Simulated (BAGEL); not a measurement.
# C2H2BF (SMILES C#CBF) at HF/3-21G (density fitting with qzvpp-jkfit)

What is the energy change on altering one bond length of C2H2BF at HF/3-21G (density fitting with qzvpp-jkfit)? 

Program for the calculation: BAGEL 1.2.2.

21 further runs of the same task are left out: 21 set aside as unsound or not needed.

## (1) The structure to begin with

C2H2BF has 6 atoms, charge 0, and is taken as a singlet. SMILES: `C#CBF`. The shape is that of a PBE0-D4/def2-TZVP optimisation.

Bond lengths: C1–C2 1.206 Å, C2–B3 1.520 Å, B3–F4 1.320 Å, C1–H5 1.066 Å, B3–H6 1.195 Å. Angles: C1–C2–B3 177.2°, C2–B3–F4 119.6°, C2–C1–H5 179.5°, C2–B3–H6 122.2°, F4–B3–H6 118.2°.

## (2) A single-point energy at HF/3-21G (density fitting with qzvpp-jkfit)

The input, calc.json:

```json
{ "bagel" : [

{
  "title" : "molecule",
  "basis" : "3-21g",
  "df_basis" : "qzvpp-jkfit",
  "angstrom" : true,
  "geometry" : [
    { "atom" : "C", "xyz" : [   -0.021100,    0.988400,   -1.258500 ] },
    { "atom" : "C", "xyz" : [    0.000900,    0.222400,   -0.327200 ] },
    { "atom" : "B", "xyz" : [    0.026000,   -0.684600,    0.891800 ] },
    { "atom" : "F", "xyz" : [    0.064900,   -1.994400,    0.729000 ] },
    { "atom" : "H", "xyz" : [   -0.040400,    1.658500,   -2.087600 ] },
    { "atom" : "H", "xyz" : [    0.011700,   -0.254300,    2.006400 ] }
  ]
},
{ "title" : "hf" },
{ "title" : "print", "file" : "orbitals.molden", "orbitals" : true }

]}
```

On the command line:

```console
$ BAGEL_NUM_THREADS=1 BAGEL calc.json > calc.out
```

The log of the run:

```text
* using 1 threads per process

  ===============================================================
  ===============================================================

  *** Geometry ***

  { "atom" : "C", "xyz" : [     -0.039873,      1.867805,     -2.378220 ] },
  { "atom" : "C", "xyz" : [      0.001701,      0.420275,     -0.618318 ] },
  { "atom" : "B", "xyz" : [      0.049133,     -1.293707,      1.685258 ] },
  { "atom" : "F", "xyz" : [      0.122643,     -3.768870,      1.377610 ] },
  { "atom" : "H", "xyz" : [     -0.076345,      3.134111,     -3.944992 ] },
  { "atom" : "H", "xyz" : [      0.022110,     -0.480557,      3.791546 ] },

  Number of auxiliary basis functions:      338

  Since a DF basis is specified, we compute 2- and 3-index integrals:
    o Being stored without compression. Storage requirement is 0.004 GB

  Number of basis functions:       40
  Number of electrons      :       28

    * METHOD: MOLECULE                             0.10

  *** RHF ***

  === Nuclear Repulsion ===
    82.5902523211

      * DIIS with orbital gradients will be used.

  === RHF iteration (3-21g) ===
      0       -199.82878707          0.02741631           0.01
      1       -199.91102623          0.01446461           0.01
      2       -199.93149622          0.00234203           0.01
      3       -199.93245617          0.00045529           0.01
      4       -199.93250260          0.00015449           0.01
      5       -199.93251198          0.00009535           0.01
      6       -199.93251493          0.00006664           0.01
      7       -199.93251731          0.00001771           0.01
      8       -199.93251751          0.00000464           0.01
      9       -199.93251751          0.00000201           0.01
     10       -199.93251751          0.00000050           0.01
     11       -199.93251751          0.00000011           0.01
     12       -199.93251751          0.00000006           0.02
     13       -199.93251751          0.00000003           0.02
     14       -199.93251751          0.00000001           0.01
     15       -199.93251751          0.00000001           0.01
    * SCF iteration converged.

    * Permanent dipole moment:
           (    0.020364,    -0.689225,     0.286012) a.u.

    * METHOD: HF                                   0.29

    * METHOD: PRINT                                0.00

  ===============================================================
```

Run time: 0.69 s. Hardware: 1 thread of Intel Xeon Platinum 8488C (Sapphire Rapids), shared host.

## (3) The distorted shape at the same level

The input, input.json:

```json
{ "bagel" : [

{
  "title" : "molecule",
  "basis" : "3-21g",
  "df_basis" : "qzvpp-jkfit",
  "angstrom" : true,
  "geometry" : [
    { "atom" : "C", "xyz" : [   -0.026934,    1.184851,   -1.234082 ] },
    { "atom" : "C", "xyz" : [   -0.004934,    0.418851,   -0.302782 ] },
    { "atom" : "B", "xyz" : [    0.020166,   -0.488149,    0.916218 ] },
    { "atom" : "F", "xyz" : [    0.064900,   -1.994400,    0.729000 ] },
    { "atom" : "H", "xyz" : [   -0.046234,    1.854951,   -2.063182 ] },
    { "atom" : "H", "xyz" : [    0.005866,   -0.057849,    2.030818 ] }
  ]
},
{ "title" : "hf" },
{ "title" : "print", "file" : "orbitals.molden", "orbitals" : true }

]}
```

On the command line:

```console
$ BAGEL_NUM_THREADS=1 BAGEL input.json > input.out
```

The log of the run:

```text
* using 1 threads per process

  ===============================================================
  ===============================================================

  *** Geometry ***

  { "atom" : "C", "xyz" : [     -0.050898,      2.239044,     -2.332077 ] },
  { "atom" : "C", "xyz" : [     -0.009324,      0.791514,     -0.572175 ] },
  { "atom" : "B", "xyz" : [      0.038108,     -0.922468,      1.731401 ] },
  { "atom" : "F", "xyz" : [      0.122643,     -3.768870,      1.377610 ] },
  { "atom" : "H", "xyz" : [     -0.087370,      3.505349,     -3.898849 ] },
  { "atom" : "H", "xyz" : [      0.011085,     -0.109319,      3.837690 ] },

  Number of auxiliary basis functions:      338

  Since a DF basis is specified, we compute 2- and 3-index integrals:
    o Being stored without compression. Storage requirement is 0.004 GB

  Number of basis functions:       40
  Number of electrons      :       28

    * METHOD: MOLECULE                             0.13

  *** RHF ***

  === Nuclear Repulsion ===
    78.9679428230

      * DIIS with orbital gradients will be used.

  === RHF iteration (3-21g) ===
      0       -199.78423965          0.03027845           0.02
      1       -199.87817618          0.01812475           0.02
      2       -199.91200821          0.00273966           0.02
      3       -199.91333979          0.00071626           0.02
      4       -199.91343314          0.00031441           0.02
      5       -199.91345432          0.00015332           0.02
      6       -199.91346364          0.00008896           0.02
      7       -199.91346888          0.00002799           0.02
      8       -199.91346930          0.00001167           0.02
      9       -199.91346937          0.00000618           0.02
     10       -199.91346938          0.00000122           0.02
     11       -199.91346938          0.00000032           0.02
     12       -199.91346938          0.00000014           0.02
     13       -199.91346938          0.00000005           0.02
     14       -199.91346938          0.00000003           0.02
     15       -199.91346938          0.00000002           0.02
     16       -199.91346938          0.00000001           0.02
    * SCF iteration converged.

    * Permanent dipole moment:
           (    0.031483,    -1.066081,     0.315059) a.u.

    * METHOD: HF                                   0.41

    * METHOD: PRINT                                0.01

  ===============================================================
```

It took 0.83 s on 1 thread of Intel Xeon Platinum 8488C (Sapphire Rapids), shared host.

## (4) Summary of results

Level: HF/3-21G (density fitting with qzvpp-jkfit).

| quantity | value |
| --- | --- |
| first shape: total energy | -199.93252 Eh |
| first shape: dipole moment | 1.90 D |
| first shape: HOMO energy | -11.35 eV |
| first shape: LUMO energy | 2.23 eV |
| first shape: HOMO–LUMO gap | 13.59 eV |
| distorted shape: total energy | -199.91347 Eh |
| distorted shape: dipole moment | 2.83 D |
| distorted shape: HOMO energy | -11.59 eV |
| distorted shape: LUMO energy | 1.65 eV |
| distorted shape: HOMO–LUMO gap | 13.24 eV |
| energy change with the B3–F4 bond stretched from 1.320 to 1.519 Å | 0.518 eV |

**Reading.** With the B3–F4 bond stretched from 1.320 to 1.519 Å the energy rises by 0.52 eV (12.0 kcal/mol). The first shape isn't relaxed at this level, so the change isn't measured from a minimum.
